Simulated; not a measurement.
# H4Pt2NCl: a single point and what it writes

The system is H4Pt2NCl, a structure type of another compound, with these elements put in. Wanted, at the geometry given: whether it is a metal or has a gap, how the charge is shared and how far the cell is from equilibrium.

Method: DFT, r2SCAN, no spin polarisation, plane waves, PAW.

## (1) The structure

The structure is tetragonal, space group P-42_1m (No. 113). Conventional cell: a = 6.743 Å, b = 6.743 Å, c = 4.013 Å, α = 90.00°, β = 90.00°, γ = 90.00°. N (site symmetry -4) has 4 H at 1.08 Å as nearest neighbours. Around H (site symmetry 1) lie 1 N at 1.08 Å. Around Cl (site symmetry 2mm) lie 2 Pt at 1.66 Å. Pt (site symmetry m) has 1 Cl at 1.66 Å as nearest neighbours.

Structure file:

```
N H Cl Pt
1.0
     6.74313    0.00000    0.00000
     0.00000    6.74313    0.00000
     0.00000    0.00000    4.01253
N H Cl Pt
2 8 2 4
Direct
  0.00000 0.00000 0.50000
  0.50000 0.50000 0.50000
  0.03745 0.11349 0.31956
  0.11349 0.96255 0.68044
  0.96255 0.88652 0.31956
  0.88652 0.03745 0.68044
  0.53745 0.38651 0.68044
  0.61348 0.53745 0.31956
  0.46255 0.61348 0.68044
  0.38651 0.46255 0.31956
  0.00000 0.50000 0.88640
  0.50000 0.00000 0.11360
  0.35700 0.85700 0.87800
  0.85700 0.64300 0.12200
  0.64300 0.14300 0.87800
  0.14300 0.35700 0.12200
```

It is a restart: the density comes from an earlier run on this cell.

## (2) Self-consistent run

input.yaml

```yaml
crystal:
  lattice:
    - [6.743131, 0.0, 0.0]
    - [0.0, 6.743131, 0.0]
    - [0.0, 0.0, 4.012529]
  atoms:
    - { symbol: "N", position: [0.0, 0.0, 0.5] }
    - { symbol: "N", position: [0.5, 0.5, 0.5] }
    - { symbol: H, position: [0.03745, 0.113485, 0.319559] }
    - { symbol: H, position: [0.113485, 0.96255, 0.680441] }
    - { symbol: H, position: [0.96255, 0.886515, 0.319559] }
    - { symbol: H, position: [0.886515, 0.03745, 0.680441] }
    - { symbol: H, position: [0.53745, 0.386515, 0.680441] }
    - { symbol: H, position: [0.613485, 0.53745, 0.319559] }
    - { symbol: H, position: [0.46255, 0.613485, 0.680441] }
    - { symbol: H, position: [0.386515, 0.46255, 0.319559] }
    - { symbol: Cl, position: [0.0, 0.5, 0.8864] }
    - { symbol: Cl, position: [0.5, 0.0, 0.1136] }
    - { symbol: Pt, position: [0.357, 0.857, 0.878] }
    - { symbol: Pt, position: [0.857, 0.643, 0.122] }
    - { symbol: Pt, position: [0.643, 0.143, 0.878] }
    - { symbol: Pt, position: [0.143, 0.357, 0.122] }
  symmetry: { tolerance: 0.0003 }
kpoints:
  mp_grid: { grid: [4, 4, 6], shift: [0, 0, 0] }
magnetization:
  spin_polarized: false
scf:
  occupations: { method: fermi_dirac }
  lower_state_search: "off"
  max_iter: 200
hamiltonian:
  pseudopotentials: { kind: paw }
  xc: r2scan
basis:
  ecutwfc: 500
  fft_grid_basis: typed
output:
  forces: true
  stress: true
  eigenvalues: true
  bader: true
  populations: true
  elf: true
  write_potential: true
  volumetric_format: npy
  dos:
    e_range: [-12, 8]
    de: 0.05
    projected: { site_lists: { Cl: [Cl], H: [H], "N": ["N"], Pt: [Pt] } }
checkpoint:
  read: saved_state
```

What it wrote:

```text
Warning: RAYON_NUM_THREADS=1 ignored (pool sized by the plan → 1); use --threads N
Engine: dft, x86_64-unknown-linux-gnu
Pseudopotentials: kind: paw
Pseudopotential: N, paw, valence charge 5, recommended cutoff 500 eV (meta_gga), N.paw
Pseudopotential: H, paw, valence charge 1, recommended cutoff 500 eV (meta_gga), H.paw
Pseudopotential: Cl, paw, valence charge 7, recommended cutoff 500 eV (meta_gga), Cl.paw
Pseudopotential: Pt, paw, valence charge 18, recommended cutoff 500 eV (meta_gga), Pt.paw
Functional definition: r2SCAN
  parameter k0 = 0.174
  parameter k1 = 0.065
  parameter a1 = 4.9479
  exchange = r2scan_x(k0 = k0, k1 = k1, a1 = a1)
  correlation = r2scan_c
Crystal: 16 atoms, lattice volume = 182.449 Å³
Basis set: ecut = 500 eV, 4639 PW (Γ), exchange–correlation on 200×200×120 points (64 copies of the dense FFT grid, shifted against one another)
Bands: 68, of which v1, the nominal top of the filled ones, is band 52 counted from 1 (51 counted from 0)
Symmetry: 8 space group operations
Space group: P-421m (ITA 113), of the structure as read, at distance tolerance 1.7e-3 Å
k-points: 24 of 96 (time reversal used)
Non-local potential: N, projectors of the file, l = 0: 2, l = 1: 2, l = 2: 1
Non-local potential: H, projectors of the file, l = 0: 2, l = 1: 1
Non-local potential: Cl, projectors of the file, l = 0: 2, l = 1: 2, l = 2: 2
Non-local potential: Pt, projectors of the file, l = 0: 3, l = 1: 2, l = 2: 2, l = 3: 1
PAW form: soft (Blöchl's): semilocal exchange-correlation on the pseudo side does not see the compensation charge
PAW frozen core: N, regenerated for the run's functional (the file was generated under x = pbe(κ = 0.804, μ = 0.2195149727645171), c = pbe(β = 0.06672455060314922))
PAW frozen core: Cl, regenerated for the run's functional (the file was generated under x = pbe(κ = 0.804, μ = 0.2195149727645171), c = pbe(β = 0.06672455060314922))
PAW frozen core: Pt, regenerated for the run's functional (the file was generated under x = pbe(κ = 0.804, μ = 0.2195149727645171), c = pbe(β = 0.06672455060314922))
PAW one-centre angular grid: N, 302 points (default); XC on 160 Gauss nodes
PAW one-centre angular grid: H, 302 points (default); XC on 160 Gauss nodes
PAW one-centre angular grid: Cl, 302 points (default); XC on 160 Gauss nodes
PAW one-centre angular grid: Pt, 590 points (default); XC on 160 Gauss nodes
Initial density: read from a saved state, or passed on in memory by an earlier SCF of this step, an earlier step, the calling program or the single point that the run made first
Initial wavefunctions: pseudopotential atomic-orbital guess
Functional: x = r2scan, c = r2scan; τ floored in thin density (d = 2e-4 eV/Å³)
iter 1 solved again at ethr=2.96e-6 eV; its pass at ethr=3.10e-3 eV (dr2=3.08e-3 eV) is discarded
SCF iter   1: F=-53183.166425 eV  HF=-53183.145093 eV  |F-HF|=2.13e-2  |Δ(HF+E_count)|=         —  Δρ=2.57e-3  dr2=1.74e-3  dr2_τ=2.21e-3  ethr=2.96e-6  ⟨swp⟩=3.0  Hψ=11307  notcnv=0
preconditioner: auto → Resta (q_TF=auto, 2.484 Å⁻¹)  ε∞=4.4  [insulator: Δε(μ)=1.171 eV  Ē_g=12.595 eV  σ=0.100 eV  W_gap=0.99  n_scr=46 (ndim 8)  ℏωp=23.3 eV  f_vac=0.034  D(μ)=0.02/eV (n_scr^D=0)  ε∞_Penn≈4.4]
SCF iter   2: F=-53183.167625 eV  HF=-53183.164934 eV  |F-HF|=2.69e-3  |Δ(HF+E_count)|=   1.98e-2  Δρ=1.34e-3  dr2=3.72e-4  dr2_τ=5.85e-4  ethr=1.67e-6  ⟨swp⟩=2.0  Hψ=2976  notcnv=0
SCF iter   3: F=-53183.167771 eV  HF=-53183.167636 eV  |F-HF|=1.35e-4  |Δ(HF+E_count)|=   2.70e-3  Δρ=3.04e-4  dr2=4.69e-5  dr2_τ=3.53e-5  ethr=3.57e-7  ⟨swp⟩=2.0  Hψ=2593  notcnv=0
SCF iter   4: F=-53183.167230 eV  HF=-53183.167228 eV  |F-HF|=1.80e-6  |Δ(HF+E_count)|=   4.08e-4  Δρ=5.08e-5  dr2=4.44e-6  dr2_τ=6.35e-7  ethr=4.51e-8  ⟨swp⟩=2.0  Hψ=2496  notcnv=0
SCF iter   5: F=-53183.167231 eV  HF=-53183.167230 eV  |F-HF|=3.01e-7  |Δ(HF+E_count)|=   2.20e-6  Δρ=2.32e-5  dr2=8.56e-7  dr2_τ=1.77e-7  ethr=4.27e-9  ⟨swp⟩=2.5  Hψ=2464  notcnv=0
SCF iter   6: F=-53183.167231 eV  HF=-53183.167231 eV  |F-HF|=1.22e-8  |Δ(HF+E_count)|=   5.41e-7  Δρ=4.82e-6  dr2=3.72e-8  dr2_τ=8.11e-9  ethr=9.62e-11  ⟨swp⟩=8.7  Hψ=11463  notcnv=0
SCF 1 converged in 6 iterations: F = -53183.167231 eV  dr2 = 3.72e-8
SCF converged after 6 iterations
Free energy (F): -53183.167231 eV
Harris-Foulkes:  -53183.167231 eV  (|F-HF|=1.22e-8)
Internal energy: -53183.165766 eV  (E = F + TS)
E sigma→0 (E₀):  -53183.166498 eV
Entropy (-TS):   -0.001465 eV (-0.092 meV/atom)
Fermi energy:    10.038563 eV
--- Per-component energies (eV) ---
  E_band       = -1654.740955
  E_kinetic    = 3351.472708
  E_local      = -12534.464246  (includes V_loc(G=0)·N_el)
  E_nonlocal   = 998.839821
  E_hartree    = 4799.160081
  E_xc         = -1418.785771
  E_vxc        = -1924.482978  (∫ρ·V_xc dr)
  E_paw        = -39540.066095  (= ΣΔE_a)
  E_vpaw       = -1266.033510  (= ΣTr[D̂ρ^β])
  E_aug_tail   = -0.002335  (compensation charges beyond the density's cutoff)
  E_vtau       = 121.606595  (kinetic-family band-sum trace: ∫τ·v_τ [+ j·A + Jᵃ·Aᵃ] dr)
  E_ewald      = -8838.062009
  E_core_change = -1.257921  (= ΣΔE_core)
  E_smearing   = -0.001465  (= −TS)
  E_closure    = 0.000000  (closes the sum)
  Σ components = -53183.167231   (vs F -53183.167231, Δ=0.00e0)
--- Forces (eV/Å), atoms counted from 1 ---
  atom   1  N      0.00000000    -0.00000000     0.00000000
  atom   2  N      0.00000000     0.00000000     0.00000000
  atom   3  H     -0.13960405     0.07990157     1.15023531
  atom   4  H      0.07990157     0.13960405    -1.15023531
  atom   5  H      0.13960405    -0.07990157     1.15023531
  atom   6  H     -0.07990157    -0.13960405    -1.15023531
  atom   7  H     -0.13960405    -0.07990157    -1.15023531
  atom   8  H      0.07990157    -0.13960405     1.15023531
  atom   9  H      0.13960405     0.07990157    -1.15023531
  atom  10  H     -0.07990157     0.13960405     1.15023531
  atom  11  Cl    -0.00000000    -0.00000000   -34.74406555
  atom  12  Cl    -0.00000000     0.00000000    34.74406555
  atom  13  Pt   -18.98822143   -18.98822143   -16.44194328
  atom  14  Pt   -18.98822143    18.98822143    16.44194328
  atom  15  Pt    18.98822143    18.98822143   -16.44194328
  atom  16  Pt    18.98822143   -18.98822143    16.44194328
  max |Σ_I F_I| component: 3.55e-15 eV/Å
--- Stress (GPa, compression-positive) ---
       72.858485       0.000000       0.000000
        0.000000      72.858485      -0.000000
        0.000000      -0.000000      58.583121
  P = ⅓ Tr σ = 68.1000 GPa (681.000 kbar)
--- Band table (eV; the first three rows and the last of 24) ---
  k-point 0: bands = ["-91.2428", "-91.2427", "-91.2275", "-91.2275", "-46.7023", "-46.6988", "-46.4304", "-46.4304", "-44.5963", "-44.5963", "-44.5731", "-44.5695", "-44.5389", "-44.5386", "-44.4511", "-44.4511", "-11.5257", "-11.3308", "-10.7465", "-10.7026", "-1.8976", "-1.8976", "-0.9908", "-0.8547", "-0.8444", "-0.8444", "-0.7943", "-0.7596", "0.4675", "0.4675", "0.6558", "0.6558", "3.7901", "4.4709", "4.7331", "4.7805", "4.9946", "4.9946", "5.7125", "5.8589", "6.3256", "6.3256", "6.7915", "6.9420", "6.9420", "7.1564", "7.4638", "8.4062", "8.4062", "8.4479", "9.3510", "9.3510", "10.6376", "11.1187", "11.7848", "12.9699", "12.9699", "13.9107", "14.3694", "14.8472", "14.8472", "14.9862", "16.4523", "16.4523", "16.9487", "18.6492", "19.0079", "19.0079"]
  k-point 1: bands = ["-91.2428", "-91.2427", "-91.2275", "-91.2275", "-46.7025", "-46.6990", "-46.4306", "-46.4306", "-44.5962", "-44.5962", "-44.5730", "-44.5695", "-44.5394", "-44.5390", "-44.4515", "-44.4515", "-11.4980", "-11.3216", "-10.7288", "-10.6984", "-1.8517", "-1.8517", "-1.0705", "-0.9717", "-0.9044", "-0.8695", "-0.8695", "-0.7702", "0.4661", "0.4661", "0.7398", "0.7398", "3.9447", "4.5802", "4.5923", "4.8431", "5.0940", "5.0940", "5.6624", "6.1047", "6.2693", "6.2693", "6.8166", "6.9160", "6.9160", "7.1303", "7.5756", "8.2291", "8.3400", "8.3400", "9.3180", "9.3180", "10.9970", "11.1077", "11.4324", "12.7449", "12.7449", "13.8775", "14.3902", "14.3902", "14.8568", "15.1819", "16.3547", "16.3547", "17.2527", "18.6471", "18.8025", "18.8025"]
  k-point 2: bands = ["-91.2428", "-91.2426", "-91.2275", "-91.2275", "-46.7028", "-46.6993", "-46.4309", "-46.4309", "-44.5961", "-44.5961", "-44.5729", "-44.5695", "-44.5402", "-44.5399", "-44.4522", "-44.4522", "-11.4405", "-11.3041", "-10.6927", "-10.6901", "-1.7614", "-1.7614", "-1.3589", "-1.1967", "-0.9659", "-0.9162", "-0.9162", "-0.7966", "0.4985", "0.4985", "0.8781", "0.8781", "4.3436", "4.4243", "4.8268", "4.9055", "5.2972", "5.2972", "5.7728", "6.1610", "6.1610", "6.4231", "6.8682", "6.8787", "6.8787", "7.0789", "7.4715", "7.5372", "8.2173", "8.2173", "9.2739", "9.2739", "10.9318", "11.5994", "12.0721", "12.0721", "12.2773", "13.6208", "13.7082", "13.7082", "14.8560", "15.3271", "16.4850", "16.4850", "17.4694", "18.1684", "18.1684", "18.3899"]
  k-point 23: bands = ["-91.2427", "-91.2427", "-91.2275", "-91.2275", "-46.7012", "-46.7012", "-46.4311", "-46.4311", "-44.5961", "-44.5961", "-44.5711", "-44.5711", "-44.5405", "-44.5405", "-44.4525", "-44.4525", "-11.3496", "-11.3496", "-10.6847", "-10.6847", "-1.7873", "-1.7873", "-1.3020", "-1.3020", "-0.9441", "-0.9441", "-0.6901", "-0.6901", "0.4725", "0.4725", "0.5073", "0.5073", "4.6811", "4.6811", "5.1048", "5.1048", "5.5507", "5.5507", "5.8881", "5.8881", "6.4517", "6.4517", "6.8880", "6.8880", "6.9680", "6.9680", "7.2844", "7.2844", "8.2349", "8.2349", "9.3098", "9.3098", "10.5209", "10.5209", "11.6130", "11.6130", "13.0409", "13.0409", "13.9119", "13.9119", "14.4029", "14.4029", "16.7040", "16.7040", "18.7028", "18.7028", "19.0890", "19.0890"]
--- Löwdin populations: 16 sites ---
  site symbol       q [e]
     0      N      5.5258
     1      N      5.5258
     2      H      0.7811
     3      H      0.7811
     4      H      0.7811
     5      H      0.7811
     6      H      0.7811
     7      H      0.7811
     8      H      0.7811
     9      H      0.7811
    10     Cl      6.4486
    11     Cl      6.4486
    12     Pt     18.0945
    13     Pt     18.0945
    14     Pt     18.0945
    15     Pt     18.0945
  spilling = 0.013692 (of n_electrons = 104.000000)
--- Bader charges: 16 sites ---
  site symbol  charge [e]  shift [e]
     0      N     -1.1206     0.0167
     1      N     -1.1206     0.0167
     2      H      0.3961     0.0030
     3      H      0.3961     0.0030
     4      H      0.3961     0.0030
     5      H      0.3961     0.0030
     6      H      0.3961     0.0030
     7      H      0.3961     0.0030
     8      H      0.3961     0.0030
     9      H      0.3961     0.0030
    10     Cl      0.3245     0.2721
    11     Cl      0.3244     0.2721
    12     Pt     -0.3941     0.1384
    13     Pt     -0.3941     0.1384
    14     Pt     -0.3941     0.1384
    15     Pt     -0.3941     0.1384
  estimated error of the sums over rays = 4.0e-4 e
```

Wall time 6.5 min (1 thread of an x86-64 CPU, shared host); peak memory 0.87 GiB.

## (3) Forces and stress

Sizes of the largest forces and where they point against the nearest neighbour:

| atom | force (eV/Å) | nearest | distance (Å) | direction |
| --- | --- | --- | --- | --- |
| Cl11 | 34.744 | Pt14 | 1.66 | (others are as near) |
| Cl12 | 34.744 | Pt13 | 1.66 | (others are as near) |
| Pt13 | 31.487 | Cl12 | 1.66 | away from it |
| Pt14 | 31.487 | Cl11 | 1.66 | away from it |
| Pt16 | 31.487 | Cl11 | 1.66 | away from it |
| Pt15 | 31.487 | Cl12 | 1.66 | away from it |
| H3 | 1.161 | N1 | 1.08 | towards it |
| H8 | 1.161 | N2 | 1.08 | towards it |

Principal stresses (compression positive): 58.58, 72.86, 72.86 GPa; their mean, the pressure, is 68.10 GPa.

## (4) Total and projected density of states

States per cell by energy window, from dos.tsv and pdos.tsv (tetrahedra; eV from the Fermi level):

| from | to | total | Cl p | H s | N p | Pt s | Pt d |
| --- | --- | --- | --- | --- | --- | --- | --- |
| -7.0 | -6.0 | 0.11 | 0.00 | 0.00 | 0.00 | 0.03 | 0.07 |
| -6.0 | -5.0 | 8.38 | 0.14 | 0.06 | 0.25 | 0.63 | 6.78 |
| -5.0 | -4.0 | 6.53 | 0.18 | 0.07 | 0.10 | 0.18 | 5.77 |
| -4.0 | -3.0 | 9.41 | 0.13 | 0.08 | 0.34 | 0.25 | 8.43 |
| -3.0 | -2.0 | 7.47 | 0.52 | 0.14 | 0.20 | 1.00 | 5.27 |
| -2.0 | -1.0 | 4.83 | 0.83 | 0.13 | 0.32 | 1.28 | 2.00 |
| -1.0 | 0.0 | 3.26 | 0.99 | 0.07 | 0.19 | 0.27 | 1.57 |
| 0.0 | 1.0 | 0.60 | 0.10 | 0.09 | 0.02 | 0.15 | 0.08 |
| 1.0 | 2.0 | 5.85 | 1.04 | 0.69 | 0.27 | 0.87 | 1.16 |
| 2.0 | 3.0 | 3.08 | 0.52 | 0.55 | 0.27 | 0.43 | 0.46 |
| 3.0 | 4.0 | 4.69 | 0.18 | 1.25 | 0.50 | 0.11 | 0.24 |

On the mesh the valence top lies at -0.69 eV and the conduction bottom at 0.48 eV on this scale.

## (5) Charges

By element, from the tables in the log (a charge is positive for electrons lost):

| element | atoms | Bader charge (e) | Bader volume (Å³) | Löwdin charge (e) |
| --- | --- | --- | --- | --- |
| N | 2 | -1.12 | 13.3 | -0.53 |
| H | 8 | +0.40 | 2.5 | +0.22 |
| Cl | 2 | +0.32 | 15.7 | +0.55 |
| Pt | 4 | -0.39 | 26.1 | -0.09 |

Löwdin charges rest on a small set of atomic orbitals that misses 1.4 % of the electrons, so they need not add up to the cell's charge and can differ from Bader's even in sign.

## (6) Maps of the fields

Maps in the plane spanned by a and b at height 0.320 along c (axes of the input's cell), one cell: a runs left to right (20 points from zero), b bottom to top (20 points), 90° apart. Inside the augmentation spheres the fields are the smooth ones.

Valence density. Ten steps from '0' (0.02 e/Å³) to '9' (2.24 e/Å³), finer at the low end (step k begins (100^(k/10) - 1)/99 of the way up):
```
87421123577754201368
86311123456543111469
75210122334432112468
53100112222211123556
43100011111011235666
53100000111112357887
53200001123344568997
53221112345666568987
44333335677898667776
44555457888887545554
46777668987765333334
57898656665432111223
57998654433211000023
57887532111110000013
46665321101111100013
56553211122222110013
78642112344332210125
89641113456543211136
88631024577753211247
87531124678764211357
```

ELF. Ten even steps from '0' (0.02) to '9' (0.97):
```
86300002578984100279
97200001257873000289
84000011123431000159
31000111000100000123
21000010000000001233
32100000000000012443
32100000001221124544
32111000234785234443
21222114766999333433
12333238987898323332
23343339996674112221
33444325874320001112
34454211221000000012
33442100000000000012
23321000000000100001
33210000010001110001
89510001343211100004
99820003787521000027
89720014898752000036
76410003789873000146
```

Atoms within 0.2 Å of the plane, in fractions of a and b: H at (0.04, 0.11), H at (0.96, 0.89), H at (0.61, 0.54), H at (0.39, 0.46).

At the density minimum on each short contact:

| contact | length (Å) | minimum at (fraction) | density (e/Å³) | ELF |
| --- | --- | --- | --- | --- |
| N1–H3 | 1.083 | deep in a PAW sphere | – | – |
| Cl11–Pt14 | 1.659 | no inner minimum | – | – |
| Pt13–H4 | 1.957 | 0.70 | 0.428 | 0.39 |

## (7) What came out

| quantity | value |
| --- | --- |
| largest force | 34.744 eV/Å on Cl |
| pressure | 68.1 GPa |
| formation energy (elements from separate runs) | 1.76 eV/atom |
| gap (mesh) | 1.17 eV, indirect |
| least direct gap | 1.21 eV |
| Bader charges | N -1.12, H +0.40, Cl +0.32, Pt -0.39 e |

It is gapped: 1.17 eV, with the least direct gap at 1.21 eV; within 0.7 eV of the edges the states project mainly on Pt d (47 %) and Cl p (29 %) below and Pt s (21 %), Cl p (17 %) and Pt d (16 %) above. Spin-orbit coupling is left out, and with elements this heavy it can move the gap by tenths of an eV. Forces reach 34.7 eV/Å, so the geometry is far from rest and the levels are not those of the relaxed cell. Set against separate runs on the elements (N2 molecule, H2 molecule, Cl2 molecule, Pt fcc), it forms at 1.76 eV per atom, so at this geometry it is not bound against them. Cl feels the largest force, 34.74 eV/Å, so the positions are not relaxed. H loses most charge (+0.40 e on average) and N gains most (-1.12 e).

Limits of this run: atoms or cell far from equilibrium.
